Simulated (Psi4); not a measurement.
# wB97X/6-31G(d) (spherical functions) run of CBr2Cl2 (dibromodichloromethane)

Aim: the energy change on altering one bond length of CBr2Cl2 (dibromodichloromethane) at wB97X/6-31G* (spherical functions), from 2 runs. 

The calculation is run with Psi4 1.11.

## (1) The molecule

The species is CBr2Cl2 (5 atoms), meant as a singlet with charge 0. SMILES: `ClC(Cl)(Br)Br`. Geometry: relaxed at PBE0-D4/def2-TZVP.

Bond lengths: Cl1–C2 1.755 Å, C2–Cl3 1.755 Å, C2–Br4 1.940 Å, C2–Br5 1.940 Å. Angles: Cl1–C2–Cl3 109.9°, Cl1–C2–Br4 109.5°, Cl1–C2–Br5 109.5°, Cl3–C2–Br4 109.5°, Cl3–C2–Br5 109.5°, Br4–C2–Br5 109.1°.

## (2) Energy and gradient at wB97X/6-31G(d) (spherical functions)

Input file cbr2cl2.in:

```
memory 1600 mb

molecule molecule1 {
  0 1
  Cl
  C 1 r2
  Cl 2 r3 1 a3
  Br 2 r4 3 a4 1 d4
  Br 2 r5 3 a5 1 d5

  r2 = 1.75531
  r3 = 1.755246
  a3 = 109.89729
  r4 = 1.940334
  a4 = 109.45334
  d4 = 120.22684
  r5 = 1.940494
  a5 = 109.45181
  d5 = -120.22946
  symmetry c1
  no_reorient
  no_com
}

set {
  basis                6-31G*
  puream               true
  e_convergence        1e-09
  d_convergence        1e-08
  scf_type             pk
  dft_radial_points    99
  dft_spherical_points 590
}

e, wfn = gradient("wb97x", return_wfn=True)
oeprop(wfn, "WIBERG_LOWDIN_INDICES", "QUADRUPOLE", "LOWDIN_CHARGES", title="WB97X")
```

Command:

```console
$ psi4 -n 1 cbr2cl2.in cbr2cl2.out
```

cbr2cl2.out:

```text
[...]
  Running in c1 symmetry.
[...]
  Nuclear repulsion =  851.445606803741612
[...]
  Multiplicity = 1
[...]
  Nalpha       = 55
  Nbeta        = 55
[...]
    Number of basis functions: 114
[...]
   @RKS iter   1: -6105.53380352455588   -2.28151e+00   1.76157e-02 ADIIS/DIIS
[...]
   @RKS iter  12: -6106.16615817336060   -8.18545e-12   4.34252e-09 DIIS
[...]
    Orbital Energies [Eh]
    ---------------------
    Doubly Occupied:
       1A   -482.625660     2A   -482.625651     3A   -101.534507
       4A   -101.534492     5A    -62.550090     6A    -62.550075
       7A    -56.370956     8A    -56.370948     9A    -56.366173
      10A    -56.366171    11A    -56.366165    12A    -56.366163
      13A    -10.502734    14A     -9.586885    15A     -9.586847
      16A     -8.835876    17A     -8.835865    18A     -7.350554
      19A     -7.350536    20A     -7.337980    21A     -7.337980
      22A     -7.337974    23A     -7.337974    24A     -6.671448
      25A     -6.671437    26A     -6.654793    27A     -6.654784
      28A     -6.654782    29A     -6.654773    30A     -2.774630
      31A     -2.774618    32A     -2.770257    33A     -2.770238
      34A     -2.770230    35A     -2.770225    36A     -2.757208
[...]
  @RKS Final Energy: -6106.16615817336060
   => Energetics <=
    Nuclear Repulsion Energy =            851.4456068037416117
    One-Electron Energy =              -10183.1778200554144860
    Two-Electron Energy =                3417.3689596924118632
    DFT Exchange-Correlation Energy =    -191.8029046140996741
    Empirical Dispersion Energy =           0.0000000000000000
    VV10 Nonlocal Energy =                  0.0000000000000000
    Total Energy =                      -6106.1661581733605999
[...]
  -Total Gradient:
     Atom            X                  Y                   Z
    ------   -----------------  -----------------  -----------------
       1       -0.000008151234    -0.000004089455     0.004902672967
       2       -0.000026770979    -0.003229178355    -0.002246396675
       3       -0.000003193674     0.004633159846    -0.001678739995
       4        0.001235324739    -0.000730700896    -0.000513054607
       5       -0.001197254464    -0.000705172925    -0.000489732940
[...]
 Multipole Moments:
 ------------------------------------------------------------------------------------
     Multipole            Electronic (a.u.)      Nuclear  (a.u.)        Total (a.u.)
 ------------------------------------------------------------------------------------
 L = 1.  Multiply by 2.5417464519 to convert [e a0] to [Debye]
 Dipole X            :          0.0000996           -0.0002349           -0.0001352
 Dipole Y            :          7.2448233           -7.1812778            0.0635455
 Dipole Z            :          5.0827778           -5.0381094            0.0446684
 Magnitude           :                                                    0.0776744
 L = 2.  Multiply by 1.3450342976 to convert [e a0^2] to [Debye ang]
 Quadrupole XX       :       -673.0513042          624.7224668          -48.3288374
 Quadrupole XY       :         -0.0190935            0.0189969           -0.0000966
[...]
```

It took 77 s on 1 thread of Intel Xeon Platinum 8259CL at 2.50GHz (Skylake/Cascade Lake), shared host; peak memory 0.83 GiB.

## (3) The distorted shape: the energy at wB97X/6-31G(d) (spherical functions)

Input file input.in:

```
memory 1600 mb

molecule system {
  0 1
  Cl
  C 1 r2
  Cl 2 r3 1 a3
  Br 2 r4 3 a4 1 d4
  Br 2 r5 3 a5 1 d5

  r2 = 1.75531
  r3 = 1.755246
  a3 = 109.89729
  r4 = 1.940334
  a4 = 109.45334
  d4 = 120.22684
  r5 = 2.5226
  a5 = 109.45182
  d5 = -120.22946
  symmetry c1
  no_reorient
  no_com
}

set reference rks
set puream true
set e_convergence 1e-09
set d_convergence 1e-08
set scf_type pk
set dft_radial_points 99
set dft_spherical_points 590

e, wfn = energy('wb97x/6-31G*', return_wfn=True)
oeprop(wfn, 'LOWDIN_CHARGES', 'MAYER_INDICES', 'WIBERG_LOWDIN_INDICES', title='WB97X')
```

Command:

```console
$ psi4 input.in input.out -n 1
```

input.out:

```text
[...]
  Running in c1 symmetry.
[...]
  Nuclear repulsion =  781.022570099265977
[...]
  Multiplicity = 1
[...]
  Nalpha       = 55
  Nbeta        = 55
[...]
    Number of basis functions: 114
[...]
   @RKS iter   1: -6105.37050690101296   -2.55902e+00   1.78831e-02 DIIS/ADIIS
[...]
   @RKS iter  15: -6106.11724040930767    9.09495e-13   4.68948e-09 DIIS
[...]
    Orbital Energies [Eh]
    ---------------------
    Doubly Occupied:
       1A   -482.641833     2A   -482.602295     3A   -101.552781
       4A   -101.552764     5A    -62.565989     6A    -62.525160
       7A    -56.386950     8A    -56.382187     9A    -56.381973
      10A    -56.346270    11A    -56.341463    12A    -56.341461
      13A    -10.525360    14A     -9.604446    15A     -9.604404
      16A     -8.851560    17A     -8.808846    18A     -7.368108
      19A     -7.368088    20A     -7.355969    21A     -7.355961
      22A     -7.355284    23A     -7.355276    24A     -6.687263
      25A     -6.670705    26A     -6.670058    27A     -6.643912
      28A     -6.627950    29A     -6.627941    30A     -2.790386
      31A     -2.786172    32A     -2.785697    33A     -2.772743
      34A     -2.772733    35A     -2.746816    36A     -2.742818
[...]
  @RKS Final Energy: -6106.11724040930767
   => Energetics <=
    Nuclear Repulsion Energy =            781.0225700992659768
    One-Electron Energy =              -10042.3468963893556065
    Two-Electron Energy =                3346.8996027709063128
    DFT Exchange-Correlation Energy =    -191.6925168901227039
    Empirical Dispersion Energy =           0.0000000000000000
    VV10 Nonlocal Energy =                  0.0000000000000000
    Total Energy =                      -6106.1172404093067598
[...]
 Multipole Moments:
 ------------------------------------------------------------------------------------
     Multipole            Electronic (a.u.)      Nuclear  (a.u.)        Total (a.u.)
 ------------------------------------------------------------------------------------
 L = 1.  Multiply by 2.5417464519 to convert [e a0] to [Debye]
 Dipole X            :          0.3846960           -1.0800860           -0.6953900
 Dipole Y            :          7.4993198           -7.8104753           -0.3111555
 Dipole Z            :          5.2613458           -5.4795558           -0.2182100
 Magnitude           :                                                    0.7924649
[...]
```

Run time: 31 s. Hardware: 1 thread of Intel Xeon Platinum 8259CL at 2.50GHz (Skylake/Cascade Lake), shared host; peak memory 0.83 GiB.

## (4) Results

At wB97X/6-31G* (spherical functions):

| quantity | value |
| --- | --- |
| first shape: total energy | -6106.16616 Eh |
| first shape: dipole moment | 0.20 D |
| first shape: HOMO energy | -10.74 eV |
| first shape: LUMO energy | 0.04 eV |
| first shape: HOMO–LUMO gap | 10.78 eV |
| first shape: largest force on an atom | 0.253 eV/Å |
| distorted shape: total energy | -6106.11724 Eh |
| distorted shape: dipole moment | 2.01 D |
| distorted shape: HOMO energy | -10.61 eV |
| distorted shape: LUMO energy | -2.48 eV |
| distorted shape: HOMO–LUMO gap | 8.14 eV |
| energy change with the C2–Br5 bond stretched from 1.940 to 2.523 Å | 1.331 eV |

With the C2–Br5 bond stretched from 1.940 to 2.523 Å the energy rises by 1.33 eV (128 kJ/mol). The first shape isn't relaxed at this level, so the change isn't measured from a minimum. The largest force (first shape) is 0.25 eV/Å: the shape isn't a stationary point for this species at this level.
